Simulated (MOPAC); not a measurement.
# C8H7N (indole): PM6-D3H4

What is the vertical ionisation energy of C8H7N (indole) at PM6-D3H4? 

Program for the calculation: MOPAC 23.2.5.

2 further runs of the same task are left out: 2 set aside as unsound or not needed.

## Step 1: Starting point

The species is C8H7N (16 atoms), meant as a singlet with charge 0. As SMILES, `c1ccc2[nH]ccc2c1`. Geometry: optimised at PM6-D3H4.

Some bond lengths: C1–C2 1.420 Å, C2–C3 1.384 Å, C3–C4 1.409 Å, C4–N5 1.406 Å, N5–C6 1.412 Å, C6–C7 1.383 Å, C4–C8 1.437 Å, C7–C8 1.440 Å, C1–C9 1.384 Å, C8–C9 1.408 Å, C1–H10 1.088 Å, C2–H11 1.090 Å, C3–H12 1.084 Å, N5–H13 1.000 Å, C6–H14 1.076 Å, C7–H15 1.071 Å. Some angles: C1–C2–C3 121.6°, C2–C1–C9 121.4°, C2–C3–C4 117.1°, C3–C4–N5 130.5°, C3–C4–C8 122.0°, N5–C4–C8 107.4°, C4–N5–C6 108.3°, N5–C6–C7 109.5°, C6–C7–C8 107.7°, C4–C8–C7 107.1°.

## Step 2: Vibrational wavenumbers at PM6-D3H4

Contents of input.mop:

```
PM6-D3H4 FORCE THERMO(200,600,200) AUX(PRECISION=6) T=10M THREADS=1
PM6-D3H4 frequencies

C      0.418376 1    -1.423568 1     1.636483 1
C      1.527275 1    -1.406364 1     0.749609 1
C      1.544931 1    -0.600831 1    -0.375108 1
C      0.411938 1     0.205365 1    -0.605273 1
N      0.132297 1     1.113851 1    -1.640916 1
C     -1.145982 1     1.668546 1    -1.410895 1
C     -1.679891 1     1.131387 1    -0.254157 1
C     -0.719017 1     0.201208 1     0.280936 1
C     -0.696202 1    -0.633262 1     1.414189 1
H      0.458634 1    -2.076870 1     2.506096 1
H      2.380082 1    -2.047763 1     0.970434 1
H      2.389205 1    -0.584051 1    -1.055218 1
H      0.735082 1     1.330268 1    -2.408826 1
H     -1.568406 1     2.394613 1    -2.083623 1
H     -2.632345 1     1.351999 1     0.183085 1
H     -1.546562 1    -0.644745 1     2.092094 1
```

Launch:

```console
$ mopac input.mop
```

input.out:

```text
MOPAC v23.2.5
PM6-D3H4 CALCULATION RESULTS
[...]
           Empirical Formula: C8 H7 N  =    16 atoms
      MOLECULAR POINT GROUP   :   Cs
[...]
 DIPOLE           X         Y         Z       TOTAL
 POINT-CHG.     0.939     0.810    -0.000     1.240
 HYBRID         0.649     0.311    -0.000     0.720
 SUM            1.588     1.121    -0.000     1.944
          GRADIENT NORM =   0.01415
[...]
          ZERO POINT ENERGY      75.962 KCAL/MOL
[...]
 FREQUENCY           197.09         C  4 -- C  6         +12.4% (146.1%)      0.0%
[...]
 FREQUENCY           202.16         C  1 -- C  2         +11.9% (117.2%)      0.0%
[...]
 FREQUENCY          2772.60         C  3 -- H 12         +48.7% ( 70.7%)    100.0%
[...]
 FREQUENCY          2774.33         C  6 -- H 14         +72.0% ( 86.9%)    100.0%
[...]
 FREQUENCY          2798.31         C  7 -- H 15         +91.3% ( 96.9%)    100.0%
[...]
 FREQUENCY          2835.54         N  5 -- H 13         +95.4% ( 98.7%)    100.0%
[...]
   TEMP. (K)   PARTITION FUNCTION   H.O.F.    ENTHALPY  HEAT CAPACITY ENTROPY
                                   KCAL/MOL   CAL/MOLE    CAL/K/MOL  CAL/K/MOL
 298.00  VIB.     0.8029D+01                  2402.4691    21.0958    12.2014
         ROT.     0.3277D+06                   888.2803     2.9808    28.2183
         INT.     0.2631D+07                  3290.7494    24.0766    40.4197
         TRA.     0.1226D+28                  1480.4672     4.9680    40.1876
         TOT.                       39.252    4771.2166    29.0446    80.6073
 200.00  VIB.     0.2471D+01                   811.0249    11.4980     5.8528
         ROT.     0.1802D+06                   596.1613     2.9808    27.0296
[...]
           FORCE CONSTANT IN CARTESIAN COORDINATES (Millidynes/A)
    ATOM   CHEMICAL       X               Y               Z
   NUMBER   SYMBOL  FORCE CONSTANT  FORCE CONSTANT  FORCE CONSTANT
      1       C        9.487513       10.136719        2.182584
      2       C        9.544807       10.176888        2.216847
      3       C        9.792975       10.390126        2.097539
      4       C        9.822882       11.970634        1.999183
      5       N       11.128022        9.658757        0.499828
      6       C        9.239002       11.080913        1.853349
      7       C       11.590273        8.626393        1.987010
      8       C        9.432327       11.948168        2.135248
      9       C        9.674271       10.421664        2.204708
     10       H        1.632658        3.491886        0.357939
[...]
 * JOB ENDED NORMALLY *
[...]
```

Wall time 0.42 s (1 thread of Arm Neoverse V2, shared host).

## Step 3: The doublet cation: the energy at PM6-D3H4

Contents of c8h7n.mop:

```
PM6-D3H4 1SCF CHARGE=1 DISP AUX(PRECISION=9) THREADS=1
C8H7N energy

C      0.418376 1    -1.423568 1     1.636483 1
C      1.527275 1    -1.406364 1     0.749609 1
C      1.544931 1    -0.600831 1    -0.375108 1
C      0.411938 1     0.205365 1    -0.605273 1
N      0.132297 1     1.113851 1    -1.640916 1
C     -1.145982 1     1.668546 1    -1.410895 1
C     -1.679891 1     1.131387 1    -0.254157 1
C     -0.719017 1     0.201208 1     0.280936 1
C     -0.696202 1    -0.633262 1     1.414189 1
H      0.458634 1    -2.076870 1     2.506096 1
H      2.380082 1    -2.047763 1     0.970434 1
H      2.389205 1    -0.584051 1    -1.055218 1
H      0.735082 1     1.330268 1    -2.408826 1
H     -1.568406 1     2.394613 1    -2.083623 1
H     -2.632345 1     1.351999 1     0.183085 1
H     -1.546562 1    -0.644745 1     2.092094 1
```

Launch:

```console
$ mopac c8h7n.mop
```

c8h7n.out (excerpt; [...] marks lines left out):

```text
MOPAC v23.2.5
PM6-D3H4 CALCULATION RESULTS
[...]
           Empirical Formula: C8 H7 N  =    16 atoms
      MOLECULAR POINT GROUP   :   Cs
[...]
     SCF FIELD WAS ACHIEVED
[...]
                              SUM =        224.34422 KCAL/MOL = FINAL HEAT OF FORMATION
          TOTAL ENERGY            =      -1245.46780 EV
          ELECTRONIC ENERGY       =      -6055.54821 EV
          CORE-CORE REPULSION     =       4810.08041 EV
          COSMO AREA              =        152.24 SQUARE ANGSTROMS
          COSMO VOLUME            =        147.14 CUBIC ANGSTROMS
          IONIZATION POTENTIAL    =         13.917431 EV
          ALPHA SOMO LUMO (EV)    =        -13.917 -5.145
          BETA  SOMO LUMO (EV)    =        -14.324 -7.496
          NO. OF ALPHA ELECTRONS  =         22
          NO. OF BETA  ELECTRONS  =         21
          MOLECULAR WEIGHT        =        117.1500         POINT GROUP:  Cs
[...]
                             CARTESIAN COORDINATES
   1    C        0.418376000    -1.423568000     1.636483000
[...]
              NET ATOMIC CHARGES AND DIPOLE CONTRIBUTIONS
  ATOM NO.   TYPE          CHARGE      No. of ELECS.   s-Pop       p-Pop
    1          C          -0.061549        4.0615     1.12328     2.93827
    2          C          -0.128191        4.1282     1.11502     3.01317
    3          C          -0.027921        4.0279     1.11377     2.91415
    4          C          -0.060045        4.0600     1.08621     2.97383
    5          N           0.050665        4.9493     1.42517     3.52417
    6          C          -0.137031        4.1370     1.12580     3.01123
    7          C           0.003896        3.9961     1.12720     2.86890
    8          C          -0.096072        4.0961     1.08785     3.00823
    9          C          -0.000222        4.0002     1.11913     2.88109
   10          H           0.189480        0.8105     0.81052
   11          H           0.193751        0.8062     0.80625
   12          H           0.182259        0.8177     0.81774
[...]
 DIPOLE           X         Y         Z       TOTAL
 POINT-CHG.    -0.040     0.965    -1.301     1.620
 HYBRID         0.323     0.279    -0.636     0.766
 SUM            0.283     1.244    -1.937     2.319
[...]
                    (S**2)  =    0.934428
[...]
 * JOB ENDED NORMALLY *
[...]
```

Run time: 0.06 s. Hardware: 1 thread of Arm Neoverse V2, shared host.

## Step 4: Summary of results

At PM6-D3H4:

| quantity | value |
| --- | --- |
| run 2, PM6-D3H4: heat of formation | 39.3 kcal/mol |
| run 2, PM6-D3H4: lowest harmonic wavenumber | 197 cm⁻¹ |
| run 2, PM6-D3H4: highest harmonic wavenumber | 2836 cm⁻¹ |
| run 2, PM6-D3H4: zero-point energy | 317.8 kJ/mol |
| doublet cation: total energy | -45.77010 Eh |
| doublet cation: HOMO energy (over α and β) | -13.92 eV |
| doublet cation: LUMO energy (over α and β) | -7.50 eV |
| doublet cation: dispersion energy | -8.41 kJ/mol |
| doublet cation: heat of formation | 224.3 kcal/mol |
| doublet cation: ⟨S²⟩ | 0.934 |
| vertical ionisation energy (to the doublet cation) | 8.026 eV |

In words: The vertical ionisation energy comes to 8.03 eV (185 kcal/mol). All 42 modes (run 2, PM6-D3H4) are real, so the shape is a minimum at this level. ⟨S²⟩ (doublet cation) is 0.93 where a pure doublet has 0.75: the reference is spin-contaminated.
